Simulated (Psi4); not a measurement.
# C3H9B (trimethylborane): a chain of runs, part 4 of 4

Psi4 1.11. Earlier steps stand in the parts before.

## Step 8: The doublet cation: a geometry optimisation at UBLYP/6-31G(d,p) (density fitting, Cartesian functions) (run 7)

The input, c3h9b.xyz:

```xyz
13
C3H9B
C     -0.868704     1.216861    -0.524747
B      0.004723    -0.001245    -0.005904
C      1.035169     0.211697     1.180870
C     -0.153245    -1.431572    -0.672815
H     -1.519110     1.005316    -1.388334
H     -0.221378     2.076719    -0.781243
H     -1.508454     1.588241     0.299477
H      0.904029    -0.556206     1.965599
H      1.016630     1.204856     1.657282
H      2.060967     0.044011     0.796538
H     -0.022186    -1.367663    -1.769368
H     -1.194707    -1.784285    -0.538415
H      0.519042    -2.215012    -0.288313
```

The input, run.py:

```python
import psi4

psi4.set_memory('1600 MB')
psi4.set_num_threads(1)
psi4.set_output_file('psi4.out', False)

with open('c3h9b.xyz') as f:
    atoms = ''.join(f.readlines()[2:])
molecule = psi4.geometry('1 2\n' + atoms + 'symmetry c1')

psi4.set_options({
    'basis': '6-31G**',
    'reference': 'uks',
    'd_convergence': 1e-06,
    'maxiter': 100,
    'soscf': True,
    'soscf_start_convergence': 0.001,
})

E, wfn = psi4.optimize("blyp", molecule=molecule, return_wfn=True)
print('E =', round(E, 9))
molecule.save_xyz_file('final.xyz', False)
```

Command:

```sh
python run.py
```

psi4.out:

```text
Psi4 1.11 release

gradient() will perform analytic gradient computation.

   => Loading Basis Set <=

    Name: 6-31G**
    Role: ORBITAL
    Keyword: BASIS

         ---------------------------------------------------------
                                   SCF
                              UKS Reference
                        1 Threads,   1525 MiB Core
         ---------------------------------------------------------

  ==> Geometry <==

    Molecular point group: c1
    Full point group: C1

    Geometry (in Angstrom), charge = 1, multiplicity = 2:

       Center              X                  Y                   Z               Mass
    ------------   -----------------  -----------------  -----------------  -----------------
         C           -0.873086020308     1.217822649863    -0.519175540103    12.000000000000
         B            0.000340979692    -0.000283350137    -0.000332540103    11.009305360000
         C            1.030786979692     0.212658649863     1.186441459897    12.000000000000
[... 9 lines of this table left out ...]
         H            0.514659979692    -2.214050350137    -0.282741540103     1.007825032230

  Running in c1 symmetry.

  Rotational constants: A =      0.23935  B =      0.23915  C =      0.12804 [cm^-1]
  Rotational constants: A =   7175.46586  B =   7169.49442  C =   3838.46615 [MHz]
  Nuclear repulsion =  111.597843246806576

  Charge       = 1
  Multiplicity = 2
  Electrons    = 31
  Nalpha       = 16
  Nbeta        = 15

  ==> Algorithm <==

  SCF Algorithm Type is DF.
  DIIS enabled.
  MOM disabled.
  Fractional occupation disabled.
  Guess Type is SAD.
  Energy threshold   = 1.00e-08
  Density threshold  = 1.00e-06
  Integral threshold = 1.00e-12

  ==> Primary Basis <==

  Basis Set: 6-31G**
    Blend: 6-31G**
    Number of shells: 51
    Number of basis functions: 105
    Number of Cartesian functions: 105
    Spherical Harmonics?: false
    Max angular momentum: 2

  ==> DFT Potential <==

   => LibXC <=

    Version 7.1.2

   => Composite Functional: BLYP <=

    BLYP GGA Exchange-Correlation Functional

    Deriv               =              1
    GGA                 =           TRUE
    Meta                =          FALSE

    Exchange Hybrid     =          FALSE
    MP2 Hybrid          =          FALSE

   => Exchange Functionals <=

    1.0000     XC_GGA_X_B88

   => Correlation Functionals <=

    1.0000     XC_GGA_C_LYP

   => LibXC Density Thresholds  <==

    XC_GGA_C_LYP:  1.00E-14
    XC_GGA_X_B88:  1.00E-15

   => Molecular Quadrature <=

    Radial Scheme          =       TREUTLER
    Pruning Scheme         =           NONE
    Nuclear Scheme         =       TREUTLER

    Blocking Scheme        =         OCTREE
    BS radius alpha        =              1
    Pruning alpha          =              1
    Radial Points          =             75
    Spherical Points       =            302
    Total Points           =         277823
    Total Blocks           =           2105
    Max Points             =            256
    Max Functions          =            105
    Weights Tolerance      =       1.00E-15

   => Loading Basis Set <=

    Name: (6-31G** AUX)
    Role: JKFIT
    Keyword: DF_BASIS_SCF

  ==> Integral Setup <==

  DFHelper Memory: AOs need 0.049 GiB; user supplied 0.482 GiB.
  SCF_SUBTYPE=INCORE selected. In-core MEM_DF algorithm will be used.
  Using in-core AOs.

  ==> MemDFJK: Density-Fitted J/K Matrices <==

    J tasked:                   Yes
    K tasked:                    No
    wK tasked:                   No
    Memory [MiB]:               493
    Algorithm:                 Core
    Schwarz Cutoff:           1E-12
    Mask sparsity (%):       2.2132
    Fitting Condition:        1E-10

   => Auxiliary Basis Set <=

  Basis Set: (6-31G** AUX)
    Blend: CC-PVDZ-JKFIT
    Number of shells: 177
    Number of basis functions: 549
    Number of Cartesian functions: 549
    Spherical Harmonics?: false
    Max angular momentum: 3

  Cached 100.0% of DFT collocation blocks in 0.636 [GiB].

  Minimum eigenvalue in the overlap matrix is 5.7338334277E-03.
  Reciprocal condition number of the overlap matrix is 8.1628053784E-04.
    Using symmetric orthogonalization.

  ==> Pre-Iterations <==

  SCF Guess: Superposition of Atomic Densities via on-the-fly atomic UHF (no occupation information).

   -------------------------
    Irrep   Nso     Nmo
   -------------------------
     A        105     105
   -------------------------
    Total     105     105
   -------------------------

  ==> Iterations <==

                           Total Energy        Delta E     RMS |[F,P]|

   @DF-UKS iter SAD:  -143.64908820768616   -1.43649e+02   0.00000e+00
   @DF-UKS iter   1:  -143.68549957703993   -3.64114e-02   9.01305e-03 DIIS/ADIIS
   @DF-UKS iter   2:  -143.30042888032659    3.85071e-01   1.11917e-02 DIIS/ADIIS
   @DF-UKS iter   3:  -144.10154274731335   -8.01114e-01   2.29001e-03 DIIS/ADIIS
   @DF-UKS iter   4:  -144.08562463844575    1.59181e-02   2.74975e-03 DIIS/ADIIS
   @DF-UKS iter   5:  -144.13183872669740   -4.62141e-02   1.04920e-03 DIIS/ADIIS
   @DF-UKS iter   6:  -144.12060292555603    1.12358e-02   1.65208e-03 DIIS/ADIIS
   @DF-UKS iter   7:  -144.13261819443173   -1.20153e-02   9.85787e-04 DIIS/ADIIS
   @DF-UKS iter   8:  -144.13355521783990   -9.37023e-04   9.20874e-04 SOKS, nmicro=5
   @DF-UKS iter   9:  -144.13938259559643   -5.82738e-03   7.80797e-05 SOKS, nmicro=5
   @DF-UKS iter  10:  -144.13961244629763   -2.29851e-04   2.65949e-05 SOKS, nmicro=5
   @DF-UKS iter  11:  -144.13793578303614    1.67666e-03   5.17111e-04 SOKS, nmicro=5
   @DF-UKS iter  12:  -144.13984698644896   -1.91120e-03   7.58260e-05 SOKS, nmicro=5
   @DF-UKS iter  13:  -144.13992623450287   -7.92481e-05   3.85506e-05 SOKS, nmicro=5
   @DF-UKS iter  14:  -144.13994957591794   -2.33414e-05   3.02854e-05 SOKS, nmicro=5
   @DF-UKS iter  15:  -144.13995807759284   -8.50167e-06   1.31988e-05 SOKS, nmicro=5
   @DF-UKS iter  16:  -144.13996073358300   -2.65599e-06   1.02215e-05 SOKS, nmicro=5
   @DF-UKS iter  17:  -144.13996165608540   -9.22502e-07   4.53258e-06 SOKS, nmicro=5
   @DF-UKS iter  18:  -144.13996195462533   -2.98540e-07   3.40086e-06 SOKS, nmicro=5
   @DF-UKS iter  19:  -144.13996205387005   -9.92447e-08   1.50656e-06 SOKS, nmicro=5
   @DF-UKS iter  20:  -144.13996208611314   -3.22431e-08   1.11589e-06 SOKS, nmicro=5
   @DF-UKS iter  21:  -144.13996209668008   -1.05669e-08   4.94700e-07 SOKS, nmicro=5
   @DF-UKS iter  22:  -144.13996210011857   -3.43849e-09   3.64428e-07 SOKS, nmicro=conv
  Energy and wave function converged.
[... 8 lines left out ...]
   @Spin Contamination Metric:   1.834486982E-03
   @S^2 Expected:                7.500000000E-01
   @S^2 Observed:                7.518344870E-01
   @S   Expected:                5.000000000E-01
   @S   Observed:                5.000000000E-01
[... 37 lines left out ...]
    Final Occupation by Irrep:
[... 6 lines left out ...]
  @DF-UKS Final Energy:  -144.13996210011857
[... 3 lines left out ...]
    Nuclear Repulsion Energy =            111.5978432468065762
    One-Electron Energy =                -405.7810315043941500
    Two-Electron Energy =                 173.2743091265779753
    DFT Exchange-Correlation Energy =     -23.2310829691089538
    Empirical Dispersion Energy =           0.0000000000000000
    VV10 Nonlocal Energy =                  0.0000000000000000
    Total Energy =                       -144.1399621001185665
[... 23 lines left out ...]
 Dipole X            :          0.0358341           -0.0046424            0.0311917
 Dipole Y            :          0.5676339            0.0046124            0.5722464
 Dipole Z            :          0.2193081            0.0034728            0.2227809
[... 45 lines left out ...]
 Dipole X            :         -0.0055705            0.0676501            0.0620796
 Dipole Y            :          0.1838921            0.0851439            0.2690360
 Dipole Z            :          0.1327003           -0.0420104            0.0906899
[... 25 lines left out ...]
  Nuclear repulsion =  111.693319657504745

   => Molecular Quadrature <=

    Radial Scheme          =       TREUTLER
    Pruning Scheme         =           NONE
    Nuclear Scheme         =       TREUTLER

    Blocking Scheme        =         OCTREE
    BS radius alpha        =              1
    Pruning alpha          =              1
    Radial Points          =             75
    Spherical Points       =            302
    Total Points           =         277582
    Total Blocks           =           2133
    Max Points             =            256
    Max Functions          =            105
    Weights Tolerance      =       1.00E-15

  -Total Gradient:
     Atom            X                  Y                   Z
    ------   -----------------  -----------------  -----------------
       1       -0.000045754987     0.000000992639     0.000032429793
       2       -0.000247732008    -0.000294341876    -0.000203346737
       3        0.000139599500     0.000048810551     0.000223241098
[... 9 lines of this table left out ...]
      13       -0.000042567885     0.000107523281     0.000014813831

	total time  =          5 seconds =       0.08 minutes

    			-----------------------------------------

    			 OPTKING 3.0: for geometry optimizations

    			        with contributions from

    			-----------------------------------------

	                            ===> Fragment 1 <==

	 Z (Atomic Numbers)          Masses                          Geom
	       6.000000            12.000000         -1.62492167  2.39498207 -0.60203317
	       5.000000            11.009305         -0.05856061 -0.23081585 -0.08453588
	       6.000000            12.000000          2.18840651  0.68171787  1.86981884
[... 9 lines of this table left out ...]
	       1.000000             1.007825          0.19111518 -4.39961714  0.04101728

	 - Coordinate -           - BOHR/RAD -       - ANG/DEG -
	 R(1,2)           =         3.100985           1.640970
	 R(1,5)           =         2.096317           1.109323
	 R(1,6)           =         2.066406           1.093495
[... 47 lines of this table left out ...]
	 D(4,2,3,10)      =         0.909076          52.086210

	        --- Internal Coordinate Step in ANG or DEG, aJ/ANG or AJ/DEG ---
	-------------------------------------------------------------------------------
	           Coordinate      Previous         Force          Change          New
	           ----------      --------        ------          ------        ------
	               R(1,2)       1.64097        0.00053        0.00122       1.64219
	               R(1,5)       1.10932        0.00044        0.00009       1.10941
	               R(1,6)       1.09350       -0.00019       -0.00001       1.09348
[... 47 lines of this table left out ...]
	          D(4,2,3,10)      52.08621       -0.00000       -0.06891      52.01730
	-------------------------------------------------------------------------------

	                                 ==> Convergence Check <==

	Measures of convergence in internal coordinates in au.

	Criteria marked as inactive (o), active & met (*), and active & unmet ( ).

	----------------------------------------------------------------------------------------------
	   Step    Total Energy     Delta E     Max Force     RMS Force      Max Disp      RMS Disp
	----------------------------------------------------------------------------------------------
	  Convergence Criteria     1.00e-06 *    3.00e-04 *             o    1.20e-03 *             o
	----------------------------------------------------------------------------------------------
	    24    -144.16731462   -5.23e-06      3.33e-04      8.46e-05 o    1.04e-02      3.50e-03 o  ~
	----------------------------------------------------------------------------------------------

Next Geometry in Ang
	Fragment 1 (Ang)

	    C  -0.8607974978   1.2670788240  -0.3175838509
	    B  -0.0298526489  -0.1226824474  -0.0439297417
	    C   1.1585804608   0.3611254033   0.9882895046
[... 9 lines of this table left out ...]
	    H   0.0930185179  -2.3292302990   0.0239715459

    Structure for next step:
    Molecular point group: c1
    Full point group: C1

    Geometry (in Angstrom), charge = 1, multiplicity = 2:

    C           -0.860712545368     1.267141124132    -0.317573969885
    B           -0.029767696522    -0.122620147270    -0.043919860616
    C            1.158665413217     0.361187703471     0.988299385645
[... 9 lines of this table left out ...]
    H            0.093103470305    -2.329167998836     0.023981426971

gradient() will perform analytic gradient computation.

  ==> Geometry <==

    Molecular point group: c1
    Full point group: C1

    Geometry (in Angstrom), charge = 1, multiplicity = 2:

       Center              X                  Y                   Z               Mass
    ------------   -----------------  -----------------  -----------------  -----------------
         C           -0.860712545368     1.267141124132    -0.317573969885    12.000000000000
         B           -0.029767696522    -0.122620147270    -0.043919860616    11.009305360000
         C            1.158665413217     0.361187703471     0.988299385645    12.000000000000
[... 9 lines of this table left out ...]
         H            0.093103470305    -2.329167998836     0.023981426971     1.007825032230

  Running in c1 symmetry.

  Rotational constants: A =      0.27258  B =      0.21210  C =      0.12846 [cm^-1]
  Rotational constants: A =   8171.63898  B =   6358.49842  C =   3851.02563 [MHz]
  Nuclear repulsion =  111.686435454400964

  Charge       = 1
  Multiplicity = 2
  Electrons    = 31
  Nalpha       = 16
  Nbeta        = 15

   => Molecular Quadrature <=

    Radial Scheme          =       TREUTLER
    Pruning Scheme         =           NONE
    Nuclear Scheme         =       TREUTLER

    Blocking Scheme        =         OCTREE
    BS radius alpha        =              1
    Pruning alpha          =              1
    Radial Points          =             75
    Spherical Points       =            302
    Total Points           =         277587
    Total Blocks           =           2131
    Max Points             =            256
    Max Functions          =            105
    Weights Tolerance      =       1.00E-15

  ==> MemDFJK: Density-Fitted J/K Matrices <==

    J tasked:                   Yes
    K tasked:                    No
    wK tasked:                   No
    Memory [MiB]:               481
    Algorithm:                 Core
    Schwarz Cutoff:           1E-12
    Mask sparsity (%):       2.3220
    Fitting Condition:        1E-10

   => Auxiliary Basis Set <=

  Basis Set: (6-31G** AUX)
    Blend: CC-PVDZ-JKFIT
    Number of shells: 177
    Number of basis functions: 549
    Number of Cartesian functions: 549
    Spherical Harmonics?: false
    Max angular momentum: 3

  Cached 100.0% of DFT collocation blocks in 0.647 [GiB].

  Minimum eigenvalue in the overlap matrix is 4.1618333254E-03.
  Reciprocal condition number of the overlap matrix is 5.9008046359E-04.
    Using symmetric orthogonalization.

  ==> Iterations <==

                           Total Energy        Delta E     RMS |[F,P]|

   @DF-UKS iter   0:  -144.16687466142955   -1.44167e+02   4.66119e-05
   @DF-UKS iter   1:  -144.16731663235777   -4.41971e-04   5.49374e-06 DIIS
   @DF-UKS iter   2:  -144.16731612656253    5.05795e-07   1.01759e-05 DIIS
   @DF-UKS iter   3:  -144.16731682834927   -7.01787e-07   1.92809e-06 SOKS, nmicro=5

[set-up sections that repeat, and orbital energies of the middle runs, are left out above]
```

It took 24 min on 1 thread of Intel Xeon Platinum 8175M at 2.50GHz (Skylake/Cascade Lake), shared host.

The run was cut off at its time limit.

## Step 9: Outcome

This closing draws on all 4 parts.

```
                                    quantity                      value
run 1, BLYP/6-31G**: total energy at the end              -144.50633 Eh
          run 1, BLYP/6-31G**: dipole moment                     0.00 D
            run 1, BLYP/6-31G**: HOMO energy                   -6.69 eV
            run 1, BLYP/6-31G**: LUMO energy                   -0.73 eV
          run 1, BLYP/6-31G**: HOMO–LUMO gap                    5.96 eV
                       doublet cation, run 2        no result (timeout)
                       doublet cation, run 3        no result (timeout)
                       doublet cation, run 4        no result (timeout)
                       doublet cation, run 5  no result (not converged)
                       doublet cation, run 6  no result (not converged)
                       doublet cation, run 7        no result (timeout)
```

The optimisation (run 1, BLYP/6-31G**) took 16 steps and changed the energy by -0.027 eV. 6 of the 7 runs did not end normally.
